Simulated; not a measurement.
# BePd3O4: one candidate structure, part 2 of 2

Where does BePd3O4 go from the start given, Tl3VS4 type (I-43m, No. 217)?

DFT PBE, scalar-relativistic, plane waves, PAW.

### 4 Relaxing cell and atoms (candidate A)

input.yaml

```yaml
crystal:
  lattice:
    - [-2.7705808106, 2.7705808106, 2.7705808106]
    - [2.7705808106, -2.7705808106, 2.7705808106]
    - [2.7705808106, 2.7705808106, -2.7705808106]
  atoms:
    - { symbol: Be, position: [0.0, 0.0, 0.0] }
    - { symbol: Pd, position: [0.0, 0.5, 0.5] }
    - { symbol: Pd, position: [0.5, 0.0, 0.5] }
    - { symbol: Pd, position: [0.5, 0.5, 0.0] }
    - { symbol: O, position: [0.3367848794, 0.3367848794, 0.3367848794] }
    - { symbol: O, position: [0.6632151206, 0.0, 0.0] }
    - { symbol: O, position: [0.0, 0.0, 0.6632151206] }
    - { symbol: O, position: [0.0, 0.6632151206, 0.0] }
basis:
  ecutwfc: 420
kpoints:
  mp_grid: { grid: [10, 10, 10] }
hamiltonian:
  xc: pbe
scf:
  occupations: { method: gaussian, width: 0.1 }
output:
  forces: true
  stress: true
  eigenvalues: true
relax:
  adjacent_minimum: "off"
  f_tol: 0.01
  max_steps: 80
  cell: { stress_tol: 0.05 }
```

Run with:

```
> dft run input.yaml --threads 1 --pin off --max-ram 2560MiB --backend cpu --events-out ev --progress --plain --runs-dir out
```

Standard output:

```text
Warning: RAYON_NUM_THREADS=1 ignored (pool sized by the plan → 1); use --threads N
Engine: dft, aarch64-unknown-linux-gnu
Pseudopotentials: kind: paw
Pseudopotential: Be, paw, valence charge 2, recommended cutoff 420 eV (normal), Be.paw
Pseudopotential: Pd, paw, valence charge 18, recommended cutoff 420 eV (normal), Pd.paw
Pseudopotential: O, paw, valence charge 6, recommended cutoff 420 eV (normal), O.paw
Functional definition: PBE
  parameter kappa = 0.804
  parameter beta = 0.06672455060314922
  exchange = pbe_x(kappa = kappa, mu = beta*pi^2/3)
  correlation = pbe_c(beta = beta)
Crystal: 8 atoms, lattice volume = 85.069 Å³
Basis set: ecut = 420 eV, 1601 PW (Γ), exchange–correlation on 72×72×72 points (8 copies of the dense FFT grid, shifted against one another)
Bands: 48, of which v1, the nominal top of the filled ones, is band 40 counted from 1 (39 counted from 0)
Symmetry: 24 space group operations
Space group: I-43m (ITA 217), of the structure as read, at distance tolerance 4.4e-5 Å
k-points: 47 of 1000 (time reversal used)
Non-local potential: Be, projectors of the file, l = 0: 2, l = 1: 2, l = 2: 1
Non-local potential: Pd, projectors of the file, l = 0: 2, l = 1: 2, l = 2: 2, l = 3: 1
Non-local potential: O, projectors of the file, l = 0: 2, l = 1: 2, l = 2: 1
PAW form: soft (Blöchl's): semilocal exchange-correlation on the pseudo side does not see the compensation charge
PAW one-centre angular grid: Be, 110 points (default); XC on 64 Gauss nodes
PAW one-centre angular grid: Pd, 590 points (default); XC on 64 Gauss nodes
PAW one-centre angular grid: O, 110 points (default); XC on 64 Gauss nodes
Initial density: superposition of atomic densities (neutral atoms: chi_scale 0, normalization atom), corrected by the library's trained network
Initial wavefunctions: pseudopotential atomic-orbital guess
Functional: x = pbe(κ = 0.804, μ = 0.2195149727645171), c = pbe(β = 0.06672455060314922)
SCF iter   1: F=—  HF=-23274.386556 eV  |F-HF|=—  |Δ(HF+E_count)|=         —  Δρ=1.64e-2  dr2=4.17e-2  ethr=1.77e-3  ⟨swp⟩=5.1  Hψ=8256  notcnv=0  defer=28
preconditioner: auto → Kerker (q_TF=auto, 2.701 Å⁻¹)  [metal: Δε(μ)=0.011 eV  Ē_g=9.789 eV  σ=0.100 eV  W_gap=0.06  n_scr=18 (ndim 8)  ℏωp=30.1 eV  f_vac=0.000  D(μ)=6.53/eV (n_scr^D=78)]
SCF iter   2: F=—  HF=-23274.379407 eV  |F-HF|=—  |Δ(HF+E_count)|=   7.15e-3  Δρ=7.88e-3  dr2=1.04e-2  ethr=5.22e-5  ⟨swp⟩=1.0  Hψ=2634  notcnv=0  defer=38
SCF iter   3: F=—  HF=-23274.377348 eV  |F-HF|=—  |Δ(HF+E_count)|=   2.06e-3  Δρ=7.67e-4  dr2=2.72e-4  ethr=1.30e-5  ⟨swp⟩=2.0  Hψ=3450  notcnv=0  defer=38
SCF iter   4: F=—  HF=-23274.377372 eV  |F-HF|=—  |Δ(HF+E_count)|=   2.41e-5  Δρ=2.02e-4  dr2=3.92e-5  ethr=3.41e-7  ⟨swp⟩=1.0  Hψ=2195  notcnv=0  defer=38
SCF iter   5: F=—  HF=-23274.377349 eV  |F-HF|=—  |Δ(HF+E_count)|=   2.29e-5  Δρ=6.45e-5  dr2=4.58e-6  ethr=4.91e-8  ⟨swp⟩=2.8  Hψ=3568  notcnv=0  defer=38
SCF iter   6: F=—  HF=-23274.377350 eV  |F-HF|=—  |Δ(HF+E_count)|=   5.22e-7  Δρ=2.01e-5  dr2=4.26e-7  ethr=5.73e-9  ⟨swp⟩=2.6  Hψ=3277  notcnv=0  defer=38
SCF iter   7: F=-23274.377350 eV  HF=-23274.377350 eV  |F-HF|=6.26e-10  |Δ(HF+E_count)|=   1.13e-7  Δρ=7.06e-6  dr2=3.06e-8  ethr=1.25e-10  ⟨swp⟩=8.8  Hψ=8431  notcnv=0
SCF 1 converged in 7 iterations: F = -23274.377350 eV  dr2 = 3.06e-8
relax step   1: F+E_penalty+E_count = -23274.37735010 eV  Δ(F+E_penalty+E_count) = +0.000e0 eV  max|allowed force component| = 1.473e-2 eV/Å  Δτ_max = 0.0000 Å  P = +0.015 GPa  Ω = 85.069 Å³  (7 SCF iters, dr2 threshold 1.00e-7 eV, accepted)
Crystal: 8 atoms, lattice volume = 85.023 Å³
Initial density: handed on by an earlier stage of this run
Initial wavefunctions: those handed on with the density
iter 1 solved again at ethr=1.23e-8 eV; its pass at ethr=3.10e-3 eV (dr2=9.84e-6 eV) is discarded
SCF iter   1: F=—  HF=-23274.377604 eV  |F-HF|=—  |Δ(HF+E_count)|=         —  Δρ=2.30e-4  dr2=9.75e-6  ethr=1.23e-8  ⟨swp⟩=2.4  Hψ=8816  notcnv=0
preconditioner: auto → Kerker (q_TF=auto, 2.701 Å⁻¹)  [metal: Δε(μ)=0.004 eV  Ē_g=9.790 eV  σ=0.100 eV  W_gap=0.02  n_scr=18 (ndim 8)  ℏωp=30.1 eV  f_vac=0.000  D(μ)=6.64/eV (n_scr^D=78)]
SCF iter   2: F=—  HF=-23274.377583 eV  |F-HF|=—  |Δ(HF+E_count)|=   2.06e-5  Δρ=1.16e-4  dr2=2.72e-6  ethr=1.22e-8  ⟨swp⟩=1.0  Hψ=2256  notcnv=0
SCF iter   3: F=—  HF=-23274.377583 eV  |F-HF|=—  |Δ(HF+E_count)|=   3.32e-7  Δρ=9.91e-6  dr2=7.41e-8  ethr=3.40e-9  ⟨swp⟩=2.0  Hψ=2913  notcnv=0
iter 4 did not close the SCF: its close was put off for the readings that it lacked (scf_convergence_deferred on its scf_iter line)
SCF iter   4: F=-23274.377583 eV  HF=-23274.377583 eV  |F-HF|=1.84e-9  |Δ(HF+E_count)|=   1.84e-8  Δρ=2.81e-6  dr2=6.65e-9  ethr=9.26e-11  ⟨swp⟩=2.0  Hψ=3095  notcnv=0
iter 5 did not close the SCF: its close was put off for the readings that it lacked (scf_convergence_deferred on its scf_iter line)
SCF iter   5: F=-23274.377583 eV  HF=-23274.377583 eV  |F-HF|=4.73e-11  |Δ(HF+E_count)|=  2.04e-10  Δρ=9.60e-7  dr2=6.08e-10  ethr=8.32e-12  ⟨swp⟩=2.0  Hψ=3346  notcnv=0
SCF iter   6: F=-23274.377583 eV  HF=-23274.377583 eV  |F-HF|=2.55e-11  |Δ(HF+E_count)|=  2.22e-10  Δρ=2.11e-7  dr2=2.66e-11  ethr=1.00e-12  ⟨swp⟩=1.4  Hψ=6250  notcnv=0
SCF 2 converged in 6 iterations: F = -23274.377583 eV  dr2 = 2.66e-11
relax step   2: F+E_penalty+E_count = -23274.37758260 eV  Δ(F+E_penalty+E_count) = -2.325e-4 eV  max|allowed force component| = 7.017e-3 eV/Å  Δτ_max = 0.0009 Å  P = +0.067 GPa  Ω = 85.023 Å³  energy of the carried Pulay correction = +1.730e-4 eV  (6 SCF iters, dr2 threshold 1.36e-8 eV, accepted)
Crystal: 8 atoms, lattice volume = 85.039 Å³
iter 1 solved again at ethr=2.19e-8 eV; its pass at ethr=3.10e-3 eV (dr2=1.75e-5 eV) is discarded
SCF iter   1: F=—  HF=-23274.377567 eV  |F-HF|=—  |Δ(HF+E_count)|=         —  Δρ=1.89e-4  dr2=1.84e-5  ethr=2.19e-8  ⟨swp⟩=1.0  Hψ=6900  notcnv=0
preconditioner: auto → Kerker (q_TF=auto, 2.701 Å⁻¹)  [metal: Δε(μ)=0.003 eV  Ē_g=9.789 eV  σ=0.100 eV  W_gap=0.02  n_scr=18 (ndim 8)  ℏωp=30.1 eV  f_vac=0.000  D(μ)=6.64/eV (n_scr^D=78)]
SCF iter   2: F=—  HF=-23274.377547 eV  |F-HF|=—  |Δ(HF+E_count)|=   1.99e-5  Δρ=9.24e-5  dr2=5.48e-6  ethr=2.19e-8  ⟨swp⟩=1.0  Hψ=2256  notcnv=0
SCF iter   3: F=—  HF=-23274.377542 eV  |F-HF|=—  |Δ(HF+E_count)|=   4.74e-6  Δρ=1.37e-5  dr2=3.10e-7  ethr=6.85e-9  ⟨swp⟩=1.0  Hψ=2257  notcnv=0
SCF iter   4: F=—  HF=-23274.377542 eV  |F-HF|=—  |Δ(HF+E_count)|=   9.80e-8  Δρ=3.73e-6  dr2=1.38e-8  ethr=3.87e-10  ⟨swp⟩=2.2  Hψ=3401  notcnv=0
iter 5 did not close the SCF: its close was put off for the readings that it lacked (scf_convergence_deferred on its scf_iter line)
SCF iter   5: F=-23274.377542 eV  HF=-23274.377542 eV  |F-HF|=1.49e-10  |Δ(HF+E_count)|=   2.48e-9  Δρ=8.28e-7  dr2=6.62e-10  ethr=1.73e-11  ⟨swp⟩=2.1  Hψ=3329  notcnv=0
SCF iter   6: F=-23274.377542 eV  HF=-23274.377542 eV  |F-HF|=7.28e-12  |Δ(HF+E_count)|=  1.09e-11  Δρ=2.10e-7  dr2=4.15e-11  ethr=1.00e-12  ⟨swp⟩=2.0  Hψ=6368  notcnv=0
SCF 3 converged in 6 iterations: F = -23274.377542 eV  dr2 = 4.15e-11
relax step   3: F+E_penalty+E_count = -23274.37754205 eV  Δ(F+E_penalty+E_count) = +4.055e-5 eV  max|allowed force component| = 3.995e-4 eV/Å  Δτ_max = 0.0006 Å  P = +0.009 GPa  Ω = 85.039 Å³  energy of the carried Pulay correction = +1.134e-4 eV  (6 SCF iters, dr2 threshold 1.14e-8 eV, accepted)
Initial wavefunctions: pseudopotential atomic-orbital guess (no wavefunctions were taken with the density)
iter 1 solved again at ethr=5.00e-8 eV; its pass at ethr=3.10e-3 eV (dr2=4.00e-5 eV) is discarded
SCF iter   1: F=—  HF=-23274.377563 eV  |F-HF|=—  |Δ(HF+E_count)|=         —  Δρ=7.12e-7  dr2=3.82e-10  ethr=5.00e-8  ⟨swp⟩=3.6  Hψ=14345  notcnv=0
eigensolver tolerance schedule: the retry pair's looser diagonalisation over-reported the residual by 104786.98 of it (diagonalisation noise at an unbounded share of the residual, at the tolerance the schedule requests for it); recorded, not acted on — ethr = c·dr2/N_el stays at c = 1.0e-1
SCF iter   2: F=—  HF=-23274.377542 eV  |F-HF|=—  |Δ(HF+E_count)|=   2.10e-5  Δρ=4.03e-7  dr2=8.31e-11  ethr=1.00e-12  ⟨swp⟩=3.2  Hψ=5524  notcnv=0
iter 3 did not close the SCF: its close was put off for the readings that it lacked (scf_convergence_deferred on its scf_iter line)
SCF iter   3: F=-23274.377542 eV  HF=-23274.377542 eV  |F-HF|=1.46e-11  |Δ(HF+E_count)|=  7.28e-12  Δρ=2.58e-7  dr2=3.77e-11  ethr=1.00e-12  ⟨swp⟩=1.0  Hψ=2256  notcnv=0
iter 4 did not close the SCF: its close was put off for the readings that it lacked (scf_convergence_deferred on its scf_iter line)
SCF iter   4: F=-23274.377542 eV  HF=-23274.377542 eV  |F-HF|=0.00e0  |Δ(HF+E_count)|=    0.00e0  Δρ=8.24e-8  dr2=4.00e-12  ethr=1.00e-12  ⟨swp⟩=1.0  Hψ=2256  notcnv=0
iter 5 did not close the SCF: its close was put off for the readings that it lacked (scf_convergence_deferred on its scf_iter line)
SCF iter   5: F=-23274.377542 eV  HF=-23274.377542 eV  |F-HF|=3.64e-12  |Δ(HF+E_count)|=  3.64e-12  Δρ=6.08e-8  dr2=2.03e-12  ethr=1.00e-12  ⟨swp⟩=1.0  Hψ=2256  notcnv=0
iter 6 did not close the SCF: its close was put off for the readings that it lacked (scf_convergence_deferred on its scf_iter line)
SCF iter   6: F=-23274.377542 eV  HF=-23274.377542 eV  |F-HF|=7.28e-12  |Δ(HF+E_count)|=  3.64e-12  Δρ=4.05e-8  dr2=1.04e-12  ethr=1.00e-12  ⟨swp⟩=1.0  Hψ=2256  notcnv=0
SCF iter   7: F=-23274.377542 eV  HF=-23274.377542 eV  |F-HF|=0.00e0  |Δ(HF+E_count)|=    0.00e0  Δρ=2.65e-8  dr2=4.61e-13  ethr=1.00e-12  ⟨swp⟩=1.1  Hψ=4725  notcnv=0
SCF 4 converged in 7 iterations: F = -23274.377542 eV  dr2 = 4.61e-13
relax step   4: F+E_penalty+E_count = -23274.37754205 eV  Δ(F+E_penalty+E_count) = -7.276e-12 eV  max|allowed force component| = 3.997e-4 eV/Å  Δτ_max = 0.0000 Å  P = +0.007 GPa  Ω = 85.039 Å³  stress off target by 6.71e-3 GPa  SCF on the basis re-selected at this cell (its energy is not comparable with the rows above)  (7 SCF iters)
basis re-selected at this cell: Δ(F+E_penalty+E_count) = -7.276e-12 eV, ΔP = -0.002 GPa vs the last step (what re-selecting the basis moved, of the pressure what is left beyond the Pulay correction that the steps carried, after the strain that the cell walked since its last selection, with what the two solves' SCF thresholds leave and, on support functions, any second-order correction that the steps lacked; it is no measure of the basis error at this ecutwfc). This SCF's stress stands 6.71e-3 GPa from its target on what of the cell is left free (relax.cell.stress_tol is 5.00e-2 GPa) and its largest allowed force component is 4.00e-4 eV/Å (relax.f_tol is 1.00e-2 eV/Å): within both
SCF converged after 7 iterations
Free energy (F): -23274.377542 eV
Harris-Foulkes:  -23274.377542 eV  (|F-HF|=0.00e0)
Internal energy: -23274.344349 eV  (E = F + TS)
E sigma→0 (E₀):  -23274.360945 eV
Entropy (-TS):   -0.033193 eV (-4.149 meV/atom)
Fermi energy:    13.017886 eV
--- Per-component energies (eV) ---
  E_band       = -655.333701
  E_kinetic    = 2245.773976
  E_local      = -7474.387809  (includes V_loc(G=0)·N_el)
  E_nonlocal   = 856.024514
  E_hartree    = 2933.947870
  E_xc         = -813.367968
  E_vxc        = -1022.205385  (∫ρ·V_xc dr)
  E_paw        = -11940.402203  (= ΣΔE_a)
  E_vpaw       = -1128.444645  (= ΣTr[D̂ρ^β])
  E_aug_tail   = 0.009935  (compensation charges beyond the density's cutoff)
  E_ewald      = -9081.942663
  E_smearing   = -0.033193  (= −TS)
  E_closure    = -0.000000  (closes the sum)
  Σ components = -23274.377542   (vs F -23274.377542, Δ=0.00e0)
--- Forces (eV/Å), atoms counted from 1 ---
  atom   1  Be    -0.00000000    -0.00000000     0.00000000
  atom   2  Pd     0.00000000    -0.00000000     0.00000000
  atom   3  Pd    -0.00000000     0.00000000    -0.00000000
  atom   4  Pd    -0.00000000     0.00000000     0.00000000
  atom   5  O      0.00039972     0.00039972     0.00039972
  atom   6  O      0.00039972    -0.00039972    -0.00039972
  atom   7  O     -0.00039972    -0.00039972     0.00039972
  atom   8  O     -0.00039972     0.00039972    -0.00039972
  max |Σ_I F_I| component: 6.01e-17 eV/Å
--- Stress (GPa, compression-positive) ---
        0.006711      -0.000000       0.000000
       -0.000000       0.006711       0.000000
       -0.000000       0.000000       0.006711
  P = ⅓ Tr σ = 0.0067 GPa (0.067 kbar)
--- Band table (eV; the first three rows and the last of 47) ---
  k-point 0: bands = ["-71.2639", "-71.2392", "-71.2392", "-37.1406", "-37.1406", "-37.1406", "-36.9982", "-36.9982", "-36.9982", "-36.8008", "-36.8008", "-36.8008", "-6.1307", "-4.7689", "-4.7689", "-4.7689", "6.9829", "6.9829", "6.9829", "7.2077", "8.1395", "8.1395", "8.9576", "8.9576", "8.9576", "9.5818", "9.5818", "10.4079", "10.4079", "10.4079", "11.3459", "11.6348", "11.6348", "11.6348", "11.6841", "11.6841", "11.6841", "12.5998", "12.5998", "12.5998", "13.0923", "13.2544", "13.2544", "14.5902", "21.7277", "21.7277", "21.7277", "22.1414"]
  k-point 1: bands = ["-71.2633", "-71.2397", "-71.2392", "-37.1409", "-37.1406", "-37.1405", "-36.9983", "-36.9935", "-36.9934", "-36.8058", "-36.8056", "-36.8008", "-6.0974", "-4.7875", "-4.7788", "-4.7715", "6.8827", "6.9194", "7.0568", "7.3819", "8.1761", "8.2284", "8.8258", "8.8655", "8.8769", "9.6515", "9.6848", "10.2156", "10.3480", "10.4259", "11.3324", "11.4696", "11.4830", "11.6612", "11.6863", "11.8927", "11.8952", "12.5281", "12.5572", "12.5989", "13.0504", "13.2317", "13.2828", "14.8582", "21.0133", "21.4387", "21.6268", "22.5426"]
  k-point 2: bands = ["-71.2618", "-71.2413", "-71.2392", "-37.1414", "-37.1406", "-37.1399", "-36.9984", "-36.9799", "-36.9793", "-36.8202", "-36.8196", "-36.8009", "-6.0030", "-4.8449", "-4.8031", "-4.7783", "6.7971", "6.8216", "7.2555", "7.6633", "8.2344", "8.4110", "8.6066", "8.6508", "8.7104", "9.6422", "9.8753", "9.9248", "10.1936", "10.4952", "11.2819", "11.3629", "11.3718", "11.5867", "11.7590", "12.0858", "12.1069", "12.3764", "12.4522", "12.5835", "12.9825", "13.2109", "13.3733", "15.5005", "20.1818", "20.9949", "21.4740", "23.2264"]
  k-point 46: bands = ["-71.2555", "-71.2555", "-71.2313", "-37.1422", "-37.1422", "-37.1422", "-36.9973", "-36.9973", "-36.9973", "-36.8008", "-36.8008", "-36.8008", "-5.4146", "-4.9628", "-4.9628", "-4.9628", "6.7753", "6.7753", "7.3257", "7.3257", "7.3257", "7.5825", "9.2340", "9.2837", "9.2837", "9.2837", "9.6206", "9.6206", "9.6967", "9.6967", "9.6967", "11.7445", "11.7445", "11.7445", "12.1349", "12.8582", "12.8582", "12.8582", "12.9494", "12.9494", "12.9494", "13.2723", "13.2723", "19.5432", "19.5432", "19.5432", "20.2794", "20.2794"]
--- Relaxed structure (3 steps of the walk, 3 accepted, 1 SCFs on fresh bases) ---
  F+E_penalty+E_count = -23274.37754205 eV   max|allowed force component| = 3.997e-4 eV/Å   (the final SCF, on the basis selected at the relaxed cell)
  cell:  # Å, volume = 85.0391 Å³
    - [-2.770254300468907, 2.770254300468907, 2.770254300468907]
    - [2.770254300468907, -2.770254300468907, 2.770254300468907]
    - [2.770254300468907, 2.770254300468907, -2.770254300468907]
  atoms:
    - { symbol: Be, position: [-8.560270984474303e-21, -3.6686875647744305e-21, -2.445791709849556e-21] }
    - { symbol: Pd, position: [-8.56027098447438e-21, 0.49999999999999994, 0.49999999999999994] }
    - { symbol: Pd, position: [0.49999999999999994, -3.668687564773673e-21, 0.49999999999999994] }
    - { symbol: Pd, position: [0.49999999999999994, 0.49999999999999994, -2.4457917098491717e-21] }
    - { symbol: O, position: [0.33710664970238674, 0.33710664970238674, 0.33710664970238674] }
    - { symbol: O, position: [0.6628933502976131, 0.0, 0.0] }
    - { symbol: O, position: [0.0, 0.0, 0.6628933502976131] }
    - { symbol: O, position: [0.0, 0.6628933502976131, 0.0] }
```

It took 65 s on 1 thread of Arm Neoverse V2, shared host; peak memory 0.42 GiB.

Relaxation path:

```
step  energy from step 1 (eV/cell)  largest force component (eV/Å)  pressure (GPa)  volume (Å³)
   1                        0.0000                          0.0147            0.02        85.07
   2                       -0.0002                          0.0070            0.07        85.02
   3                       -0.0002                          0.0004            0.01        85.04
   4                       -0.0002                          0.0004            0.01        85.04
```

Step 1 is the start. Step 4 repeats the geometry before it on a plane-wave basis chosen anew for that cell, so its energy need not be comparable with the rows above.

Lengths and angles in the start's conventional setting:

|  | before | after | change |
| --- | --- | --- | --- |
| a (Å) | 5.541 | 5.541 | 0.0 % |
| b (Å) | 5.541 | 5.541 | 0.0 % |
| c (Å) | 5.541 | 5.541 | 0.0 % |
| volume (Å³/atom) | 10.63 | 10.63 | 0.0 % |
| shortest distance (Å) | 1.616 | 1.618 | +0.1 % |
| space group (0.01 Å) | I-43m | I-43m | same |

Forces and stress were held to the start's 24 operations: a distortion of lower symmetry was not tested.

### 5 Variant: xc_grid 3

input.yaml

```yaml
crystal:
  lattice:
    - [-2.7702543005, 2.7702543005, 2.7702543005]
    - [2.7702543005, -2.7702543005, 2.7702543005]
    - [2.7702543005, 2.7702543005, -2.7702543005]
  atoms:
    - { symbol: Be, position: [0.0, 0.0, 0.0] }
    - { symbol: Pd, position: [0.0, 0.5, 0.5] }
    - { symbol: Pd, position: [0.5, 0.0, 0.5] }
    - { symbol: Pd, position: [0.5, 0.5, 0.0] }
    - { symbol: O, position: [0.3371066497, 0.3371066497, 0.3371066497] }
    - { symbol: O, position: [0.6628933503, 0.0, 0.0] }
    - { symbol: O, position: [0.0, 0.0, 0.6628933503] }
    - { symbol: O, position: [0.0, 0.6628933503, 0.0] }
basis:
  ecutwfc: 420
  xc_grid: 3
kpoints:
  mp_grid: { grid: [10, 10, 10] }
hamiltonian:
  xc: pbe
scf:
  occupations: { method: gaussian, width: 0.1 }
output:
  forces: true
  eigenvalues: true
  stress: true
```

Run with:

```
> dft run input.yaml --threads 1 --pin off --max-ram 2560MiB --backend cpu --events-out ev --progress --plain --runs-dir out
```

Standard output (excerpt; [...] marks lines left out):

```text
Warning: RAYON_NUM_THREADS=1 ignored (pool sized by the plan → 1); use --threads N
[...]
[... 5 set-up lines as earlier in the session ...]
[...]
Crystal: 8 atoms, lattice volume = 85.039 Å³
Basis set: ecut = 420 eV, 1601 PW (Γ), exchange–correlation on 108×108×108 points (27 copies of the dense FFT grid, shifted against one another)
Bands: 48, of which v1, the nominal top of the filled ones, is band 40 counted from 1 (39 counted from 0)
[... 2 set-up lines as earlier in the session ...]
k-points: 47 of 1000 (time reversal used)
[...]
SCF converged after 7 iterations
Free energy (F): -23274.377590 eV
[...]
E sigma→0 (E₀):  -23274.360993 eV
Entropy (-TS):   -0.033194 eV (-4.149 meV/atom)
Fermi energy:    13.017862 eV
[...]
--- Forces (eV/Å), atoms counted from 1 ---
  atom   1  Be    -0.00000000    -0.00000000    -0.00000000
  atom   2  Pd     0.00000000    -0.00000000     0.00000000
  atom   3  Pd    -0.00000000     0.00000000    -0.00000000
  atom   4  Pd    -0.00000000     0.00000000     0.00000000
  atom   5  O      0.00039738     0.00039738     0.00039738
  atom   6  O      0.00039738    -0.00039738    -0.00039738
  atom   7  O     -0.00039738    -0.00039738     0.00039738
  atom   8  O     -0.00039738     0.00039738    -0.00039738
[...]
--- Stress (GPa, compression-positive) ---
        0.006535      -0.000000       0.000000
        0.000000       0.006535       0.000000
        0.000000       0.000000       0.006535
  P = ⅓ Tr σ = 0.0065 GPa (0.065 kbar)
--- Band table (eV; the first three rows and the last of 47) ---
[...]
```

Wall time 15 s (1 thread of Arm Neoverse V2, shared host); peak memory 0.42 GiB.

| run | ending | energy change | pressure (GPa) | gap (eV) | force (eV/Å) | cycles | time |
| --- | --- | --- | --- | --- | --- | --- | --- |
| step 4 | converged | 0 | 0.0 | 0.00 | 0.00 | - | 65 s |
| variant | converged | 0.0 meV/atom | 0.0 | 0.00 | 0.00 | 7 | 15 s |

Changing the numerical grids hardly moves the energy: 0.0 meV/atom.

### 6 Results

The summary covers parts 1 to 2.

Formation energies count from the elements, computed with the same settings in runs not shown here.

Rows marked E are candidates relaxed earlier by the same steps.

```
candidate                            start  space group at the end  atoms  volume (Å³/atom)  energy above the lowest (meV/atom)  gap on the mesh (eV)  formation energy (eV/atom)
        A     Tl3VS4 type (I-43m, No. 217)                   I-43m      8             10.63                                 0.0                  0.00                      -0.396
       E1  RbZn4As3 type (P4/mmm, No. 123)                  P4/mmm      8             11.53                               584.7                  0.00                      +0.189
```

A (I-43m) is lowest, 585 meV/atom under E1. Other structures, not tried here, may lie lower. With -0.40 eV/atom the lowest lies under the elements, which doesn't yet make it stable against other compounds of them.
